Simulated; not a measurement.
# In3BiS3: a trial structure relaxed, part 2 of 2

Aim: relax a trial structure of In3BiS3 and see where it ends.

DFT PBE, scalar-relativistic, plane waves, PAW. Earlier steps stand in the parts before.

## Step 4: Relaxation repeated from the relaxed cell

The input, input.yaml:

```yaml
crystal:
  lattice:
    - [5.808347252, 0.0, 0.0]
    - [0.0, 5.808347252, 0.0]
    - [0.0, 0.0, 5.808347252]
  atoms:
    - { symbol: In, position: [0.5, 0.5, 0.0] }
    - { symbol: In, position: [0.0, 0.5, 0.5] }
    - { symbol: In, position: [0.5, 0.0, 0.5] }
    - { symbol: Bi, position: [0.0, 0.0, 0.0] }
    - { symbol: S, position: [0.0, 0.5, 0.0] }
    - { symbol: S, position: [0.0, 0.0, 0.5] }
    - { symbol: S, position: [0.5, 0.0, 0.0] }
basis:
  ecutwfc: 420
kpoints:
  mp_grid: { grid: [8, 8, 8] }
hamiltonian:
  xc: pbe
scf:
  occupations: { method: gaussian, width: 0.1 }
output:
  forces: true
  stress: true
  eigenvalues: true
relax:
  adjacent_minimum: "off"
  f_tol: 0.01
  max_steps: 80
  cell: { stress_tol: 0.05 }
```

On the command line:

```bash
> dft run input.yaml --threads 1 --pin off --max-ram 2560MiB --backend cpu --events-out ev --progress --plain --runs-dir out
```

What it wrote (excerpt; [...] marks lines left out):

```text
Warning: RAYON_NUM_THREADS=1 ignored (pool sized by the plan → 1); use --threads N
[...]
Pseudopotentials: kind: paw
Pseudopotential: In, paw, valence charge 13, recommended cutoff 420 eV (normal), In.paw
Pseudopotential: Bi, paw, valence charge 15, recommended cutoff 420 eV (normal), Bi.paw
Pseudopotential: S, paw, valence charge 6, recommended cutoff 420 eV (normal), S.paw
Functional definition: PBE
[...]
Crystal: 7 atoms, lattice volume = 195.956 Å³
Basis set: ecut = 420 eV, 3887 PW (Γ), exchange–correlation on 80×80×80 points (8 copies of the dense FFT grid, shifted against one another)
Bands: 44, of which v1, the nominal top of the filled ones, is band 36 counted from 1 (35 counted from 0)
Symmetry: 48 space group operations
Space group: Pm-3m (ITA 221), of the structure as read, at distance tolerance 5.8e-5 Å
k-points: 35 of 512
[...]
--- Stress (GPa, compression-positive) ---
       -0.011380      -0.000000       0.000000
       -0.000000      -0.011380       0.000000
        0.000000      -0.000000      -0.011380
  P = ⅓ Tr σ = -0.0114 GPa (-0.114 kbar)
--- Band table (eV; the first three rows and the last of 35) ---
[...]
--- Relaxed structure (1 steps of the walk, 1 accepted, 1 SCFs on fresh bases) ---
  F+E_penalty+E_count = -31897.27317139 eV   max|allowed force component| = 3.214e-28 eV/Å   (the final SCF, on the basis selected at the relaxed cell)
  cell:  # Å, volume = 195.9556 Å³
    - [5.808347252, 0.0, 0.0]
    - [0.0, 5.808347252, 0.0]
    - [0.0, 0.0, 5.808347252]
  atoms:
    - { symbol: In, position: [0.49999999999999994, 0.49999999999999994, 0.0] }
    - { symbol: In, position: [0.0, 0.49999999999999994, 0.49999999999999994] }
    - { symbol: In, position: [0.49999999999999994, 0.0, 0.49999999999999994] }
    - { symbol: Bi, position: [0.0, 0.0, 0.0] }
    - { symbol: S, position: [0.0, 0.49999999999999994, 0.0] }
    - { symbol: S, position: [0.0, 0.0, 0.49999999999999994] }
    - { symbol: S, position: [0.49999999999999994, 0.0, 0.0] }
```

It took 64 s on 1 thread of AMD EPYC 7B13 (Zen 3), shared host; peak memory 0.62 GiB.

Step by step:

```
step  E - E(step 1) (eV/cell)  largest force component (eV/Å)  pressure (GPa)  volume (Å³)
   1                   0.0000                          0.0000           -0.01       195.96
   2                   0.0000                          0.0000           -0.01       195.96
```

Step 1 is the start. Step 2 repeats the geometry before it on a plane-wave basis chosen anew for that cell, so its energy need not be comparable with the rows above.

|  | before | after | change |
| --- | --- | --- | --- |
| a (Å) | 5.808 | 5.808 | 0.0 % |
| b (Å) | 5.808 | 5.808 | 0.0 % |
| c (Å) | 5.808 | 5.808 | 0.0 % |
| volume (Å³/atom) | 27.99 | 27.99 | 0.0 % |
| shortest distance (Å) | 2.904 | 2.904 | 0.0 % |
| space group (0.01 Å) | Pm-3m | Pm-3m | same |

The run keeps the 48 symmetry operations of the start, so it could not have lowered the symmetry.

## Step 5: Changing settings: mixing.algorithm broyden, mixing.beta 0.7, mixing.ndim 16, chi_scale 0.1

Changes to input.yaml since step 4:

```diff
@@ -21,10 +21,7 @@
   occupations: { method: gaussian, width: 0.1 }
+  mixing: { algorithm: broyden, beta: 0.7, ndim: 16 }
+  initial_density: { chi_scale: 0.1 }
 output:
   forces: true
+  eigenvalues: true
   stress: true
-  eigenvalues: true
-relax:
-  adjacent_minimum: "off"
-  f_tol: 0.01
-  max_steps: 80
-  cell: { stress_tol: 0.05 }
```

On the command line:

```bash
> dft run input.yaml --threads 1 --pin off --max-ram 2560MiB --backend cpu --events-out ev --progress --plain --runs-dir out
```

What it wrote (excerpt; [...] marks lines left out):

```text
Warning: RAYON_NUM_THREADS=1 ignored (pool sized by the plan → 1); use --threads N
[...]
[... 5 set-up lines as earlier in the session ...]
[...]
Crystal: 7 atoms, lattice volume = 195.956 Å³
Basis set: ecut = 420 eV, 3887 PW (Γ), exchange–correlation on 80×80×80 points (8 copies of the dense FFT grid, shifted against one another)
Bands: 44, of which v1, the nominal top of the filled ones, is band 36 counted from 1 (35 counted from 0)
[... 2 set-up lines as earlier in the session ...]
k-points: 35 of 512
[...]
Free energy (F): -31897.273171 eV
[...]
E sigma→0 (E₀):  -31897.266729 eV
Entropy (-TS):   -0.012884 eV (-1.841 meV/atom)
Fermi energy:    7.617190 eV
[...]
--- Forces (eV/Å), atoms counted from 1 ---
  atom   1  In    -0.00000000    -0.00000000    -0.00000000
  atom   2  In     0.00000000     0.00000000     0.00000000
  atom   3  In    -0.00000000    -0.00000000     0.00000000
  atom   4  Bi    -0.00000000     0.00000000     0.00000000
  atom   5  S      0.00000000     0.00000000     0.00000000
  atom   6  S      0.00000000     0.00000000    -0.00000000
  atom   7  S     -0.00000000    -0.00000000    -0.00000000
[...]
--- Stress (GPa, compression-positive) ---
       -0.011403       0.000000       0.000000
       -0.000000      -0.011403      -0.000000
        0.000000       0.000000      -0.011403
  P = ⅓ Tr σ = -0.0114 GPa (-0.114 kbar)
--- Band table (eV; the first three rows and the last of 35) ---
[...]
```

It took 28 s on 1 thread of AMD EPYC 7B13 (Zen 3), shared host; peak memory 0.58 GiB.

```csv
run,ending,energy change,pressure (GPa),gap (eV),force (eV/Å),cycles,time
step 4,converged,0,0.0,0.00,0.00,-,64 s
variant,converged,0.0 meV/atom,0.0,0.00,0.00,10,28 s
```

With the changed mixing and start the energy agrees within 0.5 meV/atom.

## Step 6: Outcome

The summary covers parts 1 to 2. Changes of volume or cell count from the first structure of part 1.

| quantity | value |
| --- | --- |
| symmetry at the end (tolerance 0.05 Å) | space group Pm-3m (No. 221) |
| conventional cell | a = 5.808 Å, b = 5.808 Å, c = 5.808 Å, α = 90.00°, β = 90.00°, γ = 90.00° |
| volume | 27.99 Å³/atom |
| energy over the elements | -0.14 eV/atom |
| gap on the mesh | none (metal) |

The space group Pm-3m (No. 221) is kept, and the volume per atom grows by 6.4 % from the first guess. A negative formation energy is needed for stability but isn't enough; other structures and compounds were not set against it here. No finished test with a distortion of lower symmetry is shown, so the end may be a saddle point. Spin-orbit coupling is left out for Bi.
